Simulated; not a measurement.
# AlGa3As4: properties of a relaxed candidate, part 2 of 2

The task, for AlGa3As4: see whether it has a gap, which orbitals make up the states near it and how charge is shared, tighten the relaxation and test it by its phonons.

DFT PBE, scalar-relativistic, plane waves, PAW. Earlier steps stand in the parts before.

## 5. Relaxing to 0.001 eV/Å, on the response runs' mesh and smearing

Contents of input.yaml:

```yaml
crystal:
  lattice:
    - [4.0609788, 0.0, 0.0]
    - [0.0, 4.0609788, 0.0]
    - [0.0, 0.0, 11.4756666]
  atoms:
    - { symbol: Al, position: [0.0, 0.0, 0.0] }
    - { symbol: Ga, position: [0.5, 0.5, 0.249749] }
    - { symbol: Ga, position: [0.0, 0.0, 0.5] }
    - { symbol: Ga, position: [0.5, 0.5, 0.750251] }
    - { symbol: As, position: [0.5, 0.0, 0.1241] }
    - { symbol: As, position: [0.0, 0.5, 0.374895] }
    - { symbol: As, position: [0.5, 0.0, 0.625105] }
    - { symbol: As, position: [0.0, 0.5, 0.8759] }
basis:
  ecutwfc: 420
kpoints:
  mp_grid: { grid: [10, 10, 4] }
hamiltonian:
  xc: pbe
scf:
  occupations: { method: fixed }
output:
  forces: true
  stress: true
  eigenvalues: true
relax:
  adjacent_minimum: "off"
  f_tol: 0.001
  max_steps: 60
  cell: { stress_tol: 0.01 }
```

Launch:

```bash
$ dft run input.yaml --threads 4 --pin off --max-ram 8192MiB --backend cpu --events-out ev --progress --plain --runs-dir out
```

Standard output, shortened:

```text
Warning: RAYON_NUM_THREADS=4 ignored (pool sized by the plan → 4); use --threads N
[...]
Pseudopotentials: kind: paw
Pseudopotential: Al, paw, valence charge 3, recommended cutoff 420 eV (normal), Al.paw
Pseudopotential: Ga, paw, valence charge 13, recommended cutoff 420 eV (normal), Ga.paw
Pseudopotential: As, paw, valence charge 15, recommended cutoff 420 eV (normal), As.paw
Functional definition: PBE
[...]
Crystal: 8 atoms, lattice volume = 189.252 Å³
Basis set: ecut = 420 eV, 3679 PW (Γ), exchange–correlation on 60×60×160 points (8 copies of the dense FFT grid, shifted against one another)
Bands: 62, of which v1, the nominal top of the filled ones, is band 51 counted from 1 (50 counted from 0)
Symmetry: 8 space group operations
Space group: P-4m2 (ITA 115), of the structure as read, at distance tolerance 5.7e-5 Å
k-points: 63 of 400 (time reversal used)
[...]
  P = ⅓ Tr σ = 0.0002 GPa (0.002 kbar)
--- Band table (eV; the first three rows and the last of 63) ---
[...]
--- Relaxed structure (2 steps of the walk, 2 accepted, 1 SCFs on fresh bases) ---
  F+E_penalty+E_count = -31314.18141128 eV   max|allowed force component| = 2.974e-4 eV/Å   (the final SCF, on the basis selected at the relaxed cell)
  cell:  # Å, volume = 189.2530 Å³
    - [4.060822696465152, 0.0, 6.811269903288644e-35]
    - [0.0, 4.060822696465152, 0.0]
    - [1.9247542620206421e-34, 0.0, 11.476641733815244]
  atoms:
    - { symbol: Al, position: [-1.333835569047812e-35, 0.0, 5.904897566503372e-22] }
    - { symbol: Ga, position: [0.5, 0.5, 0.24973000130358802] }
    - { symbol: Ga, position: [1.6302434732806592e-35, 0.0, 0.5] }
    - { symbol: Ga, position: [0.5, 0.5, 0.750269998696412] }
    - { symbol: As, position: [0.5, 0.0, 0.1240798339550444] }
    - { symbol: As, position: [1.6302434732806592e-35, 0.5, 0.37488821192919275] }
    - { symbol: As, position: [0.5, 0.0, 0.6251117880708073] }
    - { symbol: As, position: [-4.446118563492697e-36, 0.5, 0.8759201660449555] }
```

Run time: 57 s. Hardware: 4 threads of Arm Neoverse V2, shared host; peak memory 0.9 GiB.

Step by step:

| step | E - E(step 1) (eV/cell) | largest force component (eV/Å) | pressure (GPa) | volume (Å³) |
| --- | --- | --- | --- | --- |
| 1 | 0.0000 | 0.0013 | 0.00 | 189.25 |
| 2 | 0.0000 | 0.0003 | 0.00 | 189.25 |
| 3 | 0.0000 | 0.0003 | 0.00 | 189.25 |

Step 1 is the start. Step 3 repeats the geometry before it on a plane-wave basis chosen anew for that cell, so its energy need not be comparable with the rows above.

|  | before | after | change |
| --- | --- | --- | --- |
| a (Å) | 4.061 | 4.061 | 0.0 % |
| b (Å) | 4.061 | 4.061 | 0.0 % |
| c (Å) | 11.476 | 11.477 | 0.0 % |
| volume (Å³/atom) | 23.66 | 23.66 | 0.0 % |
| shortest distance (Å) | 2.480 | 2.480 | 0.0 % |
| space group (0.01 Å) | P-4m2 | P-4m2 | same |

The run keeps the 8 symmetry operations of the start, so it could not have lowered the symmetry.

## 6. Phonons on a q mesh

Contents of input.yaml:

```yaml
crystal:
  lattice:
    - [4.0608226965, 0.0, 0.0]
    - [0.0, 4.0608226965, 0.0]
    - [0.0, 0.0, 11.4766417338]
  atoms:
    - { symbol: Al, position: [0.0, 0.0, 0.0] }
    - { symbol: Ga, position: [0.5, 0.5, 0.2497300013] }
    - { symbol: Ga, position: [0.0, 0.0, 0.5] }
    - { symbol: Ga, position: [0.5, 0.5, 0.7502699987] }
    - { symbol: As, position: [0.5, 0.0, 0.124079834] }
    - { symbol: As, position: [0.0, 0.5, 0.3748882119] }
    - { symbol: As, position: [0.5, 0.0, 0.6251117881] }
    - { symbol: As, position: [0.0, 0.5, 0.875920166] }
basis:
  ecutwfc: 420
kpoints:
  mp_grid: { grid: [10, 10, 4] }
hamiltonian:
  xc: pbe
scf:
  occupations: { method: fixed }
output:
  eigenvalues: true
phonons:
  method: dfpt
  dielectric: true
  rigid_motions: translations
  eigenvectors: true
  qmesh: [2, 2, 1]
  temperatures: { t_max: 1000, t_step: 100 }
  qpath:
    path:
      - [[0.0, 0.0, 0.0], [0.0, 0.5, 0.0], [0.5, 0.5, 0.0], [0.0, 0.0, 0.0], [0.0, 0.0, 0.5], [0.0, 0.5, 0.5], [0.5, 0.5, 0.5], [0.0, 0.0, 0.5]]
      - [[0.0, 0.5, 0.0], [0.0, 0.5, 0.5]]
      - [[0.5, 0.5, 0.0], [0.5, 0.5, 0.5]]
    npoints: 8
```

Launch:

```bash
$ dft run input.yaml --threads 4 --pin off --max-ram 8192MiB --backend cpu --events-out ev --progress --plain --runs-dir out
```

Standard output:

```text
Warning: phonons: the dynamical matrix that this run interpolates holds no multipole term above the dipole-dipole one, and a site of this crystal is no centre of inversion, so its interpolated transverse optical and acoustic branches and sound speeds can stay off near Gamma, and the density of states and the thermodynamics with them. What a run solves at a wave vector of phonons.qpoints, Gamma apart, where the deck admits one, is free of this, and under fd what a larger phonons.supercell samples
Warning: RAYON_NUM_THREADS=4 ignored (pool sized by the plan → 4); use --threads N
[... 10 set-up lines as earlier in the session ...]
Crystal: 8 atoms, lattice volume = 189.253 Å³
Basis set: ecut = 420 eV, 3679 PW (Γ), exchange–correlation on 60×60×160 points (8 copies of the dense FFT grid, shifted against one another)
Bands: 62, of which v1, the nominal top of the filled ones, is band 51 counted from 1 (50 counted from 0)
[... 1 set-up line as earlier in the session ...]
k-points: 204 of 400 (irreducible under 1 space group operation, time reversal used)
[... 10 set-up lines as earlier in the session ...]
SCF iter   1: F=—  HF=-31314.186964 eV  |F-HF|=—  |Δ(HF+E_count)|=         —  Δρ=1.83e-3  dr2=1.18e-2  ethr=1.77e-3  ⟨swp⟩=4.9  Hψ=39688  notcnv=0  defer=1678
preconditioner: auto → Resta (q_TF=auto, 2.461 Å⁻¹)  ε∞=3.5  [insulator: Δε(μ)=0.514 eV  Ē_g=13.573 eV  n_scr=56 (ndim 8)  ℏωp=21.3 eV  f_vac=0.075  ε∞_Penn≈3.5]
SCF iter   2: F=—  HF=-31314.181703 eV  |F-HF|=—  |Δ(HF+E_count)|=   5.26e-3  Δρ=1.01e-3  dr2=3.16e-3  ethr=1.15e-5  ⟨swp⟩=2.0  Hψ=21420  notcnv=0  defer=1836
SCF iter   3: F=—  HF=-31314.181632 eV  |F-HF|=—  |Δ(HF+E_count)|=   7.08e-5  Δρ=5.72e-4  dr2=6.35e-4  ethr=3.09e-6  ⟨swp⟩=2.0  Hψ=18359  notcnv=0  defer=1836
SCF iter   4: F=—  HF=-31314.181326 eV  |F-HF|=—  |Δ(HF+E_count)|=   3.05e-4  Δρ=2.01e-4  dr2=1.07e-4  ethr=6.22e-7  ⟨swp⟩=2.0  Hψ=18339  notcnv=0  defer=1830
SCF iter   5: F=—  HF=-31314.181410 eV  |F-HF|=—  |Δ(HF+E_count)|=   8.38e-5  Δρ=7.71e-5  dr2=9.87e-6  ethr=1.05e-7  ⟨swp⟩=2.0  Hψ=19991  notcnv=0  defer=1067
SCF iter   6: F=—  HF=-31314.181413 eV  |F-HF|=—  |Δ(HF+E_count)|=   2.56e-6  Δρ=2.15e-5  dr2=2.99e-6  ethr=9.67e-9  ⟨swp⟩=2.0  Hψ=22031  notcnv=0  defer=1021
SCF iter   7: F=—  HF=-31314.181411 eV  |F-HF|=—  |Δ(HF+E_count)|=   1.97e-6  Δρ=8.81e-6  dr2=1.26e-7  ethr=2.93e-9  ⟨swp⟩=2.0  Hψ=22031  notcnv=0  defer=1021
SCF iter   8: F=—  HF=-31314.181411 eV  |F-HF|=—  |Δ(HF+E_count)|=   3.89e-7  Δρ=2.81e-6  dr2=4.45e-8  ethr=1.24e-10  ⟨swp⟩=2.0  Hψ=22031  notcnv=0  defer=1021
SCF iter   9: F=—  HF=-31314.181411 eV  |F-HF|=—  |Δ(HF+E_count)|=   3.22e-9  Δρ=7.50e-7  dr2=7.54e-10  ethr=4.36e-11  ⟨swp⟩=2.0  Hψ=22031  notcnv=0  defer=1021
SCF iter  10: F=—  HF=-31314.181411 eV  |F-HF|=—  |Δ(HF+E_count)|=   2.83e-9  Δρ=3.32e-7  dr2=1.91e-10  ethr=1.00e-12  ⟨swp⟩=12.7  Hψ=80069  notcnv=0
SCF iter  11: F=-31314.181411 eV  HF=-31314.181411 eV  |F-HF|=6.18e-11  |Δ(HF+E_count)|=  1.49e-10  Δρ=1.59e-7  dr2=4.27e-11  ethr=1.00e-12  ⟨swp⟩=6.0  Hψ=58908  notcnv=0
SCF 1 converged in 11 iterations: F = -31314.181411 eV  dr2 = 4.27e-11
DFPT response loops at Γ: preconditioner auto → Resta (q_TF=auto, 2.461 Å⁻¹)  ε∞=10.7 (no band partly filled); β = 1.00, the filter's whole step (`scf.mixing.beta` (0.50) is not read by the response loops at its default; to damp them type it under 1.00, their step now; it binds the ground state too); Broyden in place of MSR1
the run's response loops start from zero, take more passes and end by a threshold: the memory limit or budget leaves too little room for the subspace of the ground state's own states beside the solves, or none could be made (phonons.method)
WARN: field response: the 10×10×4 k-mesh looks too coarse for the field response at k = (0.0000, 0.0000, 0.0000), direct gap 0.523 eV: take ε∞, Z* and everything formed from them as unconverged in the mesh. The response there varies over an interband length of 5.27 Å as this mesh's differences read it, which a coarse mesh reads short; the mesh's real-space period, 40.6 Å, is under 14 times that, 73.7 Å: for the points inside a basis there was no room: the run's memory limit does not hold the making of the basis; else type a denser kpoints.mp_grid, and compare
NSCF: frozen V_eff on 63 k-points
NSCF: frozen V_eff on 216 k-points
DFPT response loops at q = (0, -0.5, 0) (fractional): preconditioner auto → Resta (q_TF=auto, 2.461 Å⁻¹)  ε∞=10.7 (no band partly filled); β = 1.00, the filter's whole step (`scf.mixing.beta` (0.50) is not read by the response loops at its default; to damp them type it under 1.00, their step now; it binds the ground state too); Anderson in place of MSR1
```

It took 43 min on 4 threads of Arm Neoverse V2, shared host.

Time ran out before the run ended; nothing from it is used below.

## 7. Linear response at Γ

Edit input.yaml of step 6 so:

```diff
@@ -29,9 +29 @@
   eigenvectors: true
-  qmesh: [2, 2, 1]
-  temperatures: { t_max: 1000, t_step: 100 }
-  qpath:
-    path:
-      - [[0.0, 0.0, 0.0], [0.0, 0.5, 0.0], [0.5, 0.5, 0.0], [0.0, 0.0, 0.0], [0.0, 0.0, 0.5], [0.0, 0.5, 0.5], [0.5, 0.5, 0.5], [0.0, 0.0, 0.5]]
-      - [[0.0, 0.5, 0.0], [0.0, 0.5, 0.5]]
-      - [[0.5, 0.5, 0.0], [0.5, 0.5, 0.5]]
-    npoints: 8
```

Launch:

```bash
$ dft run input.yaml --threads 4 --pin off --max-ram 8192MiB --backend cpu --events-out ev --progress --plain --runs-dir out
```

Standard output:

```text
Warning: RAYON_NUM_THREADS=4 ignored (pool sized by the plan → 4); use --threads N
[... 10 set-up lines as earlier in the session ...]
Crystal: 8 atoms, lattice volume = 189.253 Å³
Basis set: ecut = 420 eV, 3679 PW (Γ), exchange–correlation on 60×60×160 points (8 copies of the dense FFT grid, shifted against one another)
Bands: 62, of which v1, the nominal top of the filled ones, is band 51 counted from 1 (50 counted from 0)
[... 1 set-up line as earlier in the session ...]
k-points: 204 of 400 (irreducible under 1 space group operation, time reversal used)
[... 10 set-up lines as earlier in the session ...]
SCF iter   1: F=—  HF=-31314.186964 eV  |F-HF|=—  |Δ(HF+E_count)|=         —  Δρ=1.83e-3  dr2=1.18e-2  ethr=1.77e-3  ⟨swp⟩=4.9  Hψ=39688  notcnv=0  defer=1678
preconditioner: auto → Resta (q_TF=auto, 2.461 Å⁻¹)  ε∞=3.5  [insulator: Δε(μ)=0.514 eV  Ē_g=13.573 eV  n_scr=56 (ndim 8)  ℏωp=21.3 eV  f_vac=0.075  ε∞_Penn≈3.5]
SCF iter   2: F=—  HF=-31314.181703 eV  |F-HF|=—  |Δ(HF+E_count)|=   5.26e-3  Δρ=1.01e-3  dr2=3.16e-3  ethr=1.15e-5  ⟨swp⟩=2.0  Hψ=21420  notcnv=0  defer=1836
SCF iter   3: F=—  HF=-31314.181632 eV  |F-HF|=—  |Δ(HF+E_count)|=   7.08e-5  Δρ=5.72e-4  dr2=6.35e-4  ethr=3.09e-6  ⟨swp⟩=2.0  Hψ=18359  notcnv=0  defer=1836
SCF iter   4: F=—  HF=-31314.181326 eV  |F-HF|=—  |Δ(HF+E_count)|=   3.05e-4  Δρ=2.01e-4  dr2=1.07e-4  ethr=6.22e-7  ⟨swp⟩=2.0  Hψ=18339  notcnv=0  defer=1830
SCF iter   5: F=—  HF=-31314.181410 eV  |F-HF|=—  |Δ(HF+E_count)|=   8.38e-5  Δρ=7.71e-5  dr2=9.87e-6  ethr=1.05e-7  ⟨swp⟩=2.0  Hψ=19991  notcnv=0  defer=1067
SCF iter   6: F=—  HF=-31314.181413 eV  |F-HF|=—  |Δ(HF+E_count)|=   2.56e-6  Δρ=2.15e-5  dr2=2.99e-6  ethr=9.67e-9  ⟨swp⟩=2.0  Hψ=22031  notcnv=0  defer=1021
SCF iter   7: F=—  HF=-31314.181411 eV  |F-HF|=—  |Δ(HF+E_count)|=   1.97e-6  Δρ=8.81e-6  dr2=1.26e-7  ethr=2.93e-9  ⟨swp⟩=2.0  Hψ=22031  notcnv=0  defer=1021
SCF iter   8: F=—  HF=-31314.181411 eV  |F-HF|=—  |Δ(HF+E_count)|=   3.89e-7  Δρ=2.81e-6  dr2=4.45e-8  ethr=1.24e-10  ⟨swp⟩=2.0  Hψ=22031  notcnv=0  defer=1021
SCF iter   9: F=—  HF=-31314.181411 eV  |F-HF|=—  |Δ(HF+E_count)|=   3.22e-9  Δρ=7.50e-7  dr2=7.54e-10  ethr=4.36e-11  ⟨swp⟩=2.0  Hψ=22031  notcnv=0  defer=1021
SCF iter  10: F=—  HF=-31314.181411 eV  |F-HF|=—  |Δ(HF+E_count)|=   2.83e-9  Δρ=3.32e-7  dr2=1.91e-10  ethr=1.00e-12  ⟨swp⟩=12.7  Hψ=80069  notcnv=0
SCF iter  11: F=-31314.181411 eV  HF=-31314.181411 eV  |F-HF|=6.18e-11  |Δ(HF+E_count)|=  1.49e-10  Δρ=1.59e-7  dr2=4.27e-11  ethr=1.00e-12  ⟨swp⟩=6.0  Hψ=58908  notcnv=0
SCF 1 converged in 11 iterations: F = -31314.181411 eV  dr2 = 4.27e-11
DFPT response loops at Γ: preconditioner auto → Resta (q_TF=auto, 2.461 Å⁻¹)  ε∞=10.7 (no band partly filled); β = 1.00, the filter's whole step (`scf.mixing.beta` (0.50) is not read by the response loops at its default; to damp them type it under 1.00, their step now; it binds the ground state too); Broyden in place of MSR1
the run's response loops start from zero, take more passes and end by a threshold: the memory limit or budget leaves too little room for the subspace of the ground state's own states beside the solves, or none could be made (phonons.method)
WARN: field response: the 10×10×4 k-mesh looks too coarse for the field response at k = (0.0000, 0.0000, 0.0000), direct gap 0.523 eV: take ε∞, Z* and everything formed from them as unconverged in the mesh. The response there varies over an interband length of 5.27 Å as this mesh's differences read it, which a coarse mesh reads short; the mesh's real-space period, 40.6 Å, is under 14 times that, 73.7 Å: for the points inside a basis there was no room: the run's memory limit does not hold the making of the basis; else type a denser kpoints.mp_grid, and compare
```

Wall time 14 min (4 threads of Arm Neoverse V2, shared host).

It was stopped at the time limit.

## 8. Summary of results

The summary covers parts 1 to 2.

| quantity | value |
| --- | --- |
| gap | 0.52 eV, direct on the path |
| Bader charges | Al +1.94, Ga +0.67 to +0.68, As -1.31 to -0.67 e |

It has a gap of 0.52 eV, with the valence top at Γ and the conduction bottom at Γ on the path. Of the projected weight, the top eV of the valence band is As 4p (77 %), and the lowest eV of the conduction band Ga 4s (32 %) and As 4p (21 %). The charge transfer is moderate (1.9 e by Bader), and the ELF peak of 0.92 on the Al–As line shows directed, polar covalent bonding.
